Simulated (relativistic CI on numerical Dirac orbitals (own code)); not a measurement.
# Ac LXXIX (Ac⁷⁸⁺): levels and lines

The task is the spectrum of Ac⁷⁸⁺: levels, purity of their labels, lifetimes and lines; runs with one setting changed show what the result hangs on.

The numbers are computed with relativistic CI on numerical Dirac orbitals (own code) version 2 (Dirac-Coulomb-Breit CI, KLI orbitals optimised for each configuration, model QED (radiative potential, 1s self-energy scaled to tabulated hydrogen-like ionisation energies)), except any that are marked as measured or tabulated.

## Step 1: The atom as given

- ion: Ac⁷⁸⁺ (Ac LXXIX)
- nuclear charge: 89
- electrons: 11
- isotope: A = 227
- first configuration typed: [Ne] 3s

The outer shells:

first configuration typed
```
[Ne] core
3s [↑ ]
```

## Step 2: Base run

Input settings:

```ini
atom Ac  Z=89  charge=78  electrons=11
nucleus A=227  rms_radius_fm=5.6697
hamiltonian dirac-coulomb  breit=on  qed=on  c_scale=1
orbitals kli  potential=per-configuration
slater_scale 1
correlation none
mixing on
configurations
  [Ne] 3s
  [Ne] 3p
  [Ne] 3d
  [Ne] 4s
  [Ne] 4p
  [Ne] 4d
  [Ne] 4f
  [Ne] 5s
  [Ne] 5p
  [Ne] 5d
  [Ne] 5f
  [Ne] 5g
  [Ne] 6s
  [Ne] 6p
  [Ne] 6d
end
```

Main fields of the result record, rounded:

```text
{
  "status": "converged",
  "levels [i, E_cm, J2, conf, term, w_term, jj, w_jj, g, tau_s, breit_cm, qed_cm]": [
    [0, 0, 1, "3s", "2S", 1, "3s", 1, 1.972, "-", 0, 0],
    [1, 1745733.9, 1, "3p", "2P*", 1, "3p1/2", 1, 0.636, 1.514e-11, 6.72e+04, -7.473e+04],
    [2, 9111134.7, 3, "3p", "2P*", 1, "3p3/2", 1, 1.312, 9.451e-14, -6868, -7.136e+04],
    [3, 11002859, 3, "3d", "2D", 1, "3d3/2", 1, 0.7783, 1.266e-13, -2.565e+04, -8.885e+04],
    [4, 12598231, 5, "3d", "2D", 1, "3d5/2", 1, 1.18, 1.879e-12, -6.31e+04, -8.516e+04],
    [5, 41450661, 1, "4s", "2S", 1, "4s", 1, 1.986, 5.768e-15, -6.01e+04, -5.171e+04],
    [6, 42166045, 1, "4p", "2P*", 1, "4p1/2", 1, 0.6498, 4.85e-15, -3.357e+04, -8.215e+04],
    [7, 45182792, 3, "4p", "2P*", 1, "4p3/2", 1, 1.322, 1.041e-14, -6.126e+04, -8.056e+04],
    [8, 45899302, 3, "4d", "2D", 1, "4d3/2", 1, 0.7878, 4.004e-15, -7.107e+04, -8.753e+04],
    [9, 46588343, 5, "4d", "2D", 1, "4d5/2", 1, 1.189, 3.674e-15, -8.543e+04, -8.601e+04],
    [10, 46948436, 5, "4f", "2F*", 1, "4f5/2", 1, 0.8459, 1.733e-15, -9.524e+04, -8.761e+04],
    [11, 47253358, 7, "4f", "2F*", 1, "4f7/2", 1, 1.133, 1.809e-15, -9.721e+04, -8.68e+04],
    [12, 59801180, 1, "5s", "2S", 1, "5s", 1, 1.992, 7.331e-15, -7.949e+04, -6.948e+04],
    [13, 60157946, 1, "5p", "2P*", 1, "5p1/2", 1, 0.6559, 6.153e-15, -6.643e+04, -8.462e+04],
    [14, 61672251, 3, "5p", "2P*", 1, "5p3/2", 1, 1.326, 1.199e-14, -7.97e+04, -8.378e+04],
    [15, 62022359, 3, "5d", "2D", 1, "5d3/2", 1, 0.7921, 5.288e-15, -8.509e+04, -8.726e+04],
    [16, 62377305, 5, "5d", "2D", 1, "5d5/2", 1, 1.193, 5.04e-15, -9.203e+04, -8.649e+04],
    [17, 62556678, 5, "5f", "2F*", 1, "5f5/2", 1, 0.8498, 3.278e-15, -9.609e+04, -8.736e+04],
    [18, 62713586, 7, "5f", "2F*", 1, "5f7/2", 1, 1.136, 3.436e-15, -9.746e+04, -8.694e+04],
    [19, 62737922, 7, "5g", "2G", 1, "5g7/2", 1, 0.8818, 5.812e-15, -9.783e+04, -8.718e+04],
    [20, 62830553, 9, "5g", "2G", 1, "5g9/2", 1, 1.105, 5.92e-15, -9.789e+04, -8.694e+04],
    [21, 69481209, 1, "6s", "2S", 1, "6s", 1, 1.995, 1.037e-14, -8.756e+04, -7.706e+04],
    [22, 69683569, 1, "6p", "2P*", 1, "6p1/2", 1, 0.659, 8.719e-15, -8.016e+04, -8.567e+04],
    [23, 70547410, 3, "6p", "2P*", 1, "6p3/2", 1, 1.329, 1.592e-14, -8.757e+04, -8.518e+04],
    [24, 70744819, 3, "6d", "2D", 1, "6d3/2", 1, 0.7944, 7.616e-15, -9.077e+04, -8.716e+04],
    [25, 70950446, 5, "6d", "2D", 1, "6d5/2", 1, 1.196, 7.459e-15, -9.467e+04, -8.672e+04]
  ],
  "lines, the strongest and those to the lowest levels [upper, lower, type, S_au, A_per_s, branching]": [
    [5, 2, "E1", 0.003897, 1.335e+14, 0.7701],
    [6, 0, "E1", 0.002089, 1.586e+14, 0.7694],
    [7, 0, "E1", 0.001467, 6.853e+13, 0.7132],
    [8, 1, "E1", 0.004514, 1.968e+14, 0.7881],
    [9, 2, "E1", 0.0152, 2.701e+14, 0.9924],
    [10, 3, "E1", 0.03428, 5.377e+14, 0.9318],
    [11, 4, "E1", 0.05225, 5.507e+14, 0.9962],
    [15, 1, "E1", 0.001057, 1.173e+14, 0.6202],
    [16, 2, "E1", 0.002766, 1.412e+14, 0.7115],
    [16, 7, "E1", 0.03096, 5.315e+13, 0.2679],
    [17, 3, "E1", 0.004118, 1.906e+14, 0.6247],
    [17, 8, "E1", 0.06067, 9.469e+13, 0.3104],
    [18, 4, "E1", 0.005964, 1.901e+14, 0.6534],
    [18, 9, "E1", 0.09455, 1.004e+14, 0.345],
    [19, 10, "E1", 0.1636, 1.631e+14, 0.9479],
    [20, 11, "E1", 0.2166, 1.659e+14, 0.9821],
    [24, 1, "E1", 0.0004314, 7.178e+13, 0.5467],
    [25, 2, "E1", 0.001017, 8.118e+13, 0.6055]
  ],
  "n_levels_all": 26,
  "total_energy [Ha]": -17182.002361,
  "configurations [conf, odd, states, E_av_cm, breit_Ha, qed_Ha, corr_Ha]": [
    ["3s", 0, 2, 766.37, 24.66, 22.33, "-"],
    ["3p", 1, 6, 6.65664e+06, 24.74, 22, "-"],
    ["3d", 0, 10, 1.19603e+07, 24.44, 21.94, "-"],
    ["4s", 0, 2, 4.14504e+07, 24.38, 22.09, "-"],
    ["4p", 1, 6, 4.4177e+07, 24.42, 21.96, "-"],
    ["4d", 0, 10, 4.63126e+07, 24.3, 21.94, "-"],
    ["4f", 1, 14, 4.71227e+07, 24.22, 21.93, "-"],
    ["5s", 0, 2, 5.98009e+07, 24.3, 22.01, "-"],
    ["5p", 1, 6, 6.11672e+07, 24.31, 21.95, "-"],
    ["5d", 0, 10, 6.22353e+07, 24.25, 21.94, "-"],
    ["5f", 1, 14, 6.26463e+07, 24.22, 21.93, "-"],
    ["5g", 0, 18, 6.27894e+07, 24.21, 21.93, "-"],
    ["6s", 0, 2, 6.9481e+07, 24.26, 21.98, "-"],
    ["6p", 1, 6, 7.02593e+07, 24.27, 21.94, "-"],
    "... 1 more rows left out ..."
  ],
  "radial 3s [Ha, bohr]": {"<r^1>(3s)": 0.14243, "<r^2>(3s)": 0.023304, "<r^4>(3s)": 0.0008028},
  "radial 3p [Ha, bohr]": {"<r^-3>(3p)": 9786.6, "<r^1>(3p)": 0.14181, "<r^2>(3p)": 0.023425, "<r^4>(3p)": 0.0008421, "zeta(3p)": 22.36},
  "ionisation_energy [eV]": 11197.9
}
```

Run time: 1.1 s. Hardware: 1 thread, shared host.

The same levels in spectroscopic notation (° marks odd parity):

```csv
level,energy (eV),LS purity (%),jj purity (%),radiative lifetime (s)
3s 2S1/2,0.00,100,100,-
3p 2P°1/2,216.44,100,100,1.5e-11
3p 2P°3/2,1129.64,100,100,9.5e-14
3d 2D3/2,1364.18,100,100,1.3e-13
3d 2D5/2,1561.98,100,100,1.9e-12
4s 2S1/2,5139.23,100,100,5.8e-15
4p 2P°1/2,5227.92,100,100,4.9e-15
4p 2P°3/2,5601.95,100,100,1e-14
4d 2D3/2,5690.79,100,100,4e-15
4d 2D5/2,5776.22,100,100,3.7e-15
4f 2F°5/2,5820.86,100,100,1.7e-15
4f 2F°7/2,5858.67,100,100,1.8e-15
5s 2S1/2,7414.40,100,100,7.3e-15
5p 2P°1/2,7458.63,100,100,6.2e-15
```

Where the configurations lie:

```csv
configuration,levels among the lowest 26,parity,lowest (eV),highest (eV)
3s,1,even,0.00,0.00
3p,2,odd,216.44,1129.64
3d,2,even,1364.18,1561.98
4s,1,even,5139.23,5139.23
4p,2,odd,5227.92,5601.95
4d,2,even,5690.79,5776.22
4f,2,odd,5820.86,5858.67
5s,1,even,7414.40,7414.40
5p,2,odd,7458.63,7646.38
```

The strongest allowed lines, ranked by gA:

```csv
upper,lower,wavelength (nm),A (1/s)
4f 2F°7/2,3d 2D5/2,0.2886,5.51e+14
4f 2F°5/2,3d 2D3/2,0.2782,5.38e+14
5g 2G9/2,4f 2F°7/2,0.6420,1.66e+14
4d 2D5/2,3p 2P°3/2,0.2668,2.7e+14
5f 2F°7/2,3d 2D5/2,0.1995,1.9e+14
5g 2G7/2,4f 2F°5/2,0.6333,1.63e+14
5f 2F°5/2,3d 2D3/2,0.1940,1.91e+14
5d 2D5/2,3p 2P°3/2,0.1877,1.41e+14
5f 2F°7/2,4d 2D5/2,0.6201,1e+14
4d 2D3/2,3p 2P°1/2,0.2265,1.97e+14
```

## Step 3: The first configuration alone

The settings differ from step 2 so:

```diff
@@ -9,16 +9,2 @@
   [Ne] 3s
-  [Ne] 3p
-  [Ne] 3d
-  [Ne] 4s
-  [Ne] 4p
-  [Ne] 4d
-  [Ne] 4f
-  [Ne] 5s
-  [Ne] 5p
-  [Ne] 5d
-  [Ne] 5f
-  [Ne] 5g
-  [Ne] 6s
-  [Ne] 6p
-  [Ne] 6d
 end
```

Main fields:

```text
{
  "status": "converged",
  "levels [i, E_cm, J2, conf, term, w_term, w_jj]": [
    [0, 0, 1, "3s", "2S", 1, 1]
  ],
  "n_levels_all": 1,
  "total_energy [Ha]": -17181.998869,
  "configurations [conf, odd, states, E_av_cm, breit_Ha, qed_Ha, corr_Ha]": [
    ["3s", 0, 2, 0, 24.66, 22.33, "-"]
  ]
}
```

Wall time 0.061 s (1 thread, shared host).

## Step 4: The first 3 configurations alone

The settings differ from step 3 so:

```diff
@@ -9,2 +9,4 @@
   [Ne] 3s
+  [Ne] 3p
+  [Ne] 3d
 end
```

Main fields:

```text
{
  "status": "converged",
  "levels [i, E_cm, J2, conf, term, w_term, w_jj]": [
    [0, 0, 1, "3s", "2S", 1, 1],
    [1, 1746201.1, 1, "3p", "2P*", 1, 1],
    [2, 9110712.3, 3, "3p", "2P*", 1, 1],
    [3, 11002565, 3, "3d", "2D", 1, 1],
    [4, 12597541, 5, "3d", "2D", 1, 1]
  ],
  "n_levels_all": 5,
  "total_energy [Ha]": -17181.998869,
  "configurations [conf, odd, states, E_av_cm, breit_Ha, qed_Ha, corr_Ha]": [
    ["3s", 0, 2, 0, 24.66, 22.33, "-"],
    ["3p", 1, 6, 6.65588e+06, 24.74, 22, "-"],
    ["3d", 0, 10, 1.19596e+07, 24.44, 21.94, "-"]
  ]
}
```

Run time: 0.14 s. Hardware: 1 thread, shared host.

How the levels moved (eV, from the main run's lowest level): (levels that can't be paired are left out)

```csv
level,main run,shift
3p 2P°1/2,216.44,+0.06
3p 2P°3/2,1129.64,-0.05
3d 2D3/2,1364.18,-0.04
3d 2D5/2,1561.98,-0.09
```

## Step 5: What each setting moved

| run | time | mean size of shift, levels followed (cm⁻¹) | lowest level | ionisation energy (eV) |
| --- | --- | --- | --- | --- |
| main run | 1.1 s | 0 | 3s 2S1/2 | 11198 |
| the first configuration alone | 0.061 s | - | 3s 2S1/2 | - |
| the first 3 configurations alone | 0.14 s | 469 | 3s 2S1/2 | - |

The tabulated theoretical ionisation energy (NIST) is 11200 eV.

## Step 6: Summary of results

| quantity | value |
| --- | --- |
| lowest level | 3s 2S1/2 |
| first excitation | 3p 2P°1/2, 216.44 eV |
| lowest level of the other parity | 3p 2P°1/2, 216.44 eV |
| levels in the model | 26 |
| fastest E1 line (by rate) to the lowest level | 0.2372 nm, from 4p 2P°1/2 |
| ionisation energy | 11198 eV |
| ionisation energy, tabulated theoretical (NIST) | 11200 eV |

In words: The lowest level is 3s 2S1/2, 100 % pure in LS and 100 % in jj coupling; over the low levels the means are 100 and 100 %, so both schemes do about equally well. The ionisation energy agrees with the tabulated theoretical value within its uncertainty of 120 eV. The largest mover is «the first 3 configurations alone» (469 cm⁻¹ on average). Lifetimes count radiative decay inside the model alone.
